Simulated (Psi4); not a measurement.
# r2SCAN/aug-cc-pVQZ (density fitting, sweep point 3) run of CH3Cu (SMILES [CH3][Cu])

Aim: the vertical singlet–triplet gap of CH3Cu at r2SCAN/aug-cc-pVQZ (density fitting, sweep point 3), from 2 runs. 

Program for the calculation: Psi4 1.11.

### 1 The structure to begin with

CH3Cu has 5 atoms, charge 0, and is taken as a singlet. SMILES: `[CH3][Cu]`. The coordinates come from a PBE0-D4/def2-TZVP relaxation.

Bond lengths: C1–Cu2 1.901 Å, C1–H3 1.091 Å, C1–H4 1.091 Å, C1–H5 1.091 Å. Angles: Cu2–C1–H3 108.7°, Cu2–C1–H4 108.7°, Cu2–C1–H5 108.7°, H3–C1–H4 110.2°, H3–C1–H5 110.2°, H4–C1–H5 110.2°.

### 2 The energy at r2SCAN/aug-cc-pVQZ (density fitting, sweep point 3)

File input.inp:

```
memory 1600 mb

molecule {
  0 1
  C     -0.150500    -0.011200    -0.063800
  Cu     1.645400    -0.050900     0.557400
  H     -0.698700    -0.835400     0.396000
  H     -0.148200    -0.119400    -1.149800
  H     -0.598100     0.943200     0.218900
  symmetry c1
}

set globals {
  puream true
  scf_type df
  dft_radial_points 99
  dft_spherical_points 590
}

energy_value, wavefunction = energy("r2scan/aug-cc-pVQZ", return_wfn=True)
```

On the command line:

```console
$ psi4 -n 1 input.inp input.out
```

input.out, cut to the lines that bear on the results:

```text
[...]
  Running in c1 symmetry.
[...]
  Nuclear repulsion =   76.642778435516746
[...]
  Multiplicity = 1
[...]
  Nalpha       = 19
  Nbeta        = 19
[...]
    Number of basis functions: 358
[...]
   @DF-RKS iter   1: -1676.92203963320526    1.01516e+00   1.37728e-02 DIIS/ADIIS
[...]
   @DF-RKS iter  12: -1680.43156485523741   -2.08716e-07   7.46992e-07 DIIS
[...]
    Orbital Energies [Eh]
    ---------------------
    Doubly Occupied:
       1A   -322.463167     2A    -38.623211     3A    -33.801457
       4A    -33.798947     5A    -33.798947     6A    -10.011805
       7A     -4.242628     8A     -2.727273     9A     -2.717931
      10A     -2.717930    11A     -0.628141    12A     -0.355735
      13A     -0.355718    14A     -0.274451    15A     -0.213252
      16A     -0.213251    17A     -0.209824    18A     -0.209824
      19A     -0.191131
[...]
  @DF-RKS Final Energy: -1680.43156485523741
   => Energetics <=
    Nuclear Repulsion Energy =             76.6427784355167461
    One-Electron Energy =               -2493.1619514041490220
    Two-Electron Energy =                 809.7437823151213934
    DFT Exchange-Correlation Energy =     -73.6561742017265431
    Empirical Dispersion Energy =           0.0000000000000000
    VV10 Nonlocal Energy =                  0.0000000000000000
    Total Energy =                      -1680.4315648552374114
[...]
 Multipole Moments:
 ------------------------------------------------------------------------------------
     Multipole            Electronic (a.u.)      Nuclear  (a.u.)        Total (a.u.)
 ------------------------------------------------------------------------------------
 L = 1.  Multiply by 2.5417464519 to convert [e a0] to [Debye]
 Dipole X            :          7.2488082           -6.6445977            0.6042105
 Dipole Y            :         -0.1603031            0.1469212           -0.0133819
 Dipole Z            :          2.5071936           -2.2982148            0.2089787
 Magnitude           :                                                    0.6394697
[...]
```

Wall time 3.3 min (1 thread of Intel Xeon Platinum 8488C (Sapphire Rapids), shared host); peak memory 2.1 GiB.

### 3 The triplet at the same level

File ch3cu.in:

```
memory 1600 mb

molecule system {
  0 3
  C     -0.150500    -0.011200    -0.063800
  Cu     1.645400    -0.050900     0.557400
  H     -0.698700    -0.835400     0.396000
  H     -0.148200    -0.119400    -1.149800
  H     -0.598100     0.943200     0.218900
  units angstrom
  symmetry c1
}

set reference uks
set puream true
set scf_type df
set dft_radial_points 99
set dft_spherical_points 590
set maxiter 150

e, wfn = energy("r2scan/aug-cc-pVQZ", return_wfn=True)
```

On the command line:

```console
$ psi4 -i ch3cu.in -o ch3cu.out -n 1
```

ch3cu.out, cut to the lines that bear on the results:

```text
[...]
  Running in c1 symmetry.
[...]
  Nuclear repulsion =   76.642778435516746
[...]
  Multiplicity = 3
[...]
  Nalpha       = 20
  Nbeta        = 18
[...]
    Number of basis functions: 358
[...]
   @DF-UKS iter   1: -1676.76109968231003    1.17610e+00   1.38376e-02 DIIS/ADIIS
[...]
   @DF-UKS iter  14: -1680.35703590366984   -1.95274e-07   7.30439e-07 DIIS
[...]
   @S^2 Observed:                2.005445142E+00
[...]
    Orbital Energies [Eh]
    ---------------------
    Alpha Occupied:
       1A   -322.542321     2A    -38.712419     3A    -33.901710
       4A    -33.880027     5A    -33.880023     6A    -10.032569
       7A     -4.335823     8A     -2.839451     9A     -2.799891
      10A     -2.799883    11A     -0.667141    12A     -0.389801
      13A     -0.389786    14A     -0.357549    15A     -0.290639
      16A     -0.290638    17A     -0.287161    18A     -0.287160
      19A     -0.271469    20A     -0.141017
    Alpha Virtual:
      21A     -0.031297    22A     -0.031293    23A      0.003366
      24A      0.035757    25A      0.035760    26A      0.037648
[...]
  @DF-UKS Final Energy: -1680.35703590366984
   => Energetics <=
    Nuclear Repulsion Energy =             76.6427784355167461
    One-Electron Energy =               -2490.6837961878472925
    Two-Electron Energy =                 807.3048259957431583
    DFT Exchange-Correlation Energy =     -73.6208441470825079
    Empirical Dispersion Energy =           0.0000000000000000
    VV10 Nonlocal Energy =                  0.0000000000000000
    Total Energy =                      -1680.3570359036698392
[...]
 Multipole Moments:
 ------------------------------------------------------------------------------------
     Multipole            Electronic (a.u.)      Nuclear  (a.u.)        Total (a.u.)
 ------------------------------------------------------------------------------------
 L = 1.  Multiply by 2.5417464519 to convert [e a0] to [Debye]
 Dipole X            :          6.0756619           -6.6445977           -0.5689358
 Dipole Y            :         -0.1343737            0.1469212            0.0125475
 Dipole Z            :          2.1013955           -2.2982148           -0.1968194
 Magnitude           :                                                    0.6021488
[...]
```

Run time: 6 min. Hardware: 1 thread of Intel Xeon Platinum 8488C (Sapphire Rapids), shared host; peak memory 2.1 GiB.

### 4 Summary of results

At r2SCAN/aug-cc-pVQZ (density fitting, sweep point 3):

| quantity | value |
| --- | --- |
| singlet: total energy | -1680.43156 Eh |
| singlet: dipole moment | 1.63 D |
| singlet: HOMO energy | -5.20 eV |
| singlet: LUMO energy | -2.38 eV |
| singlet: HOMO–LUMO gap | 2.82 eV |
| triplet: total energy | -1680.35704 Eh |
| triplet: dipole moment | 1.53 D |
| triplet: HOMO energy (highest over α and β) | -3.84 eV |
| triplet: ⟨S²⟩ | 2.005 |
| vertical energy of the triplet above the singlet | 2.028 eV |

At this shape the triplet lies 2.03 eV (47 kcal/mol) above the singlet.
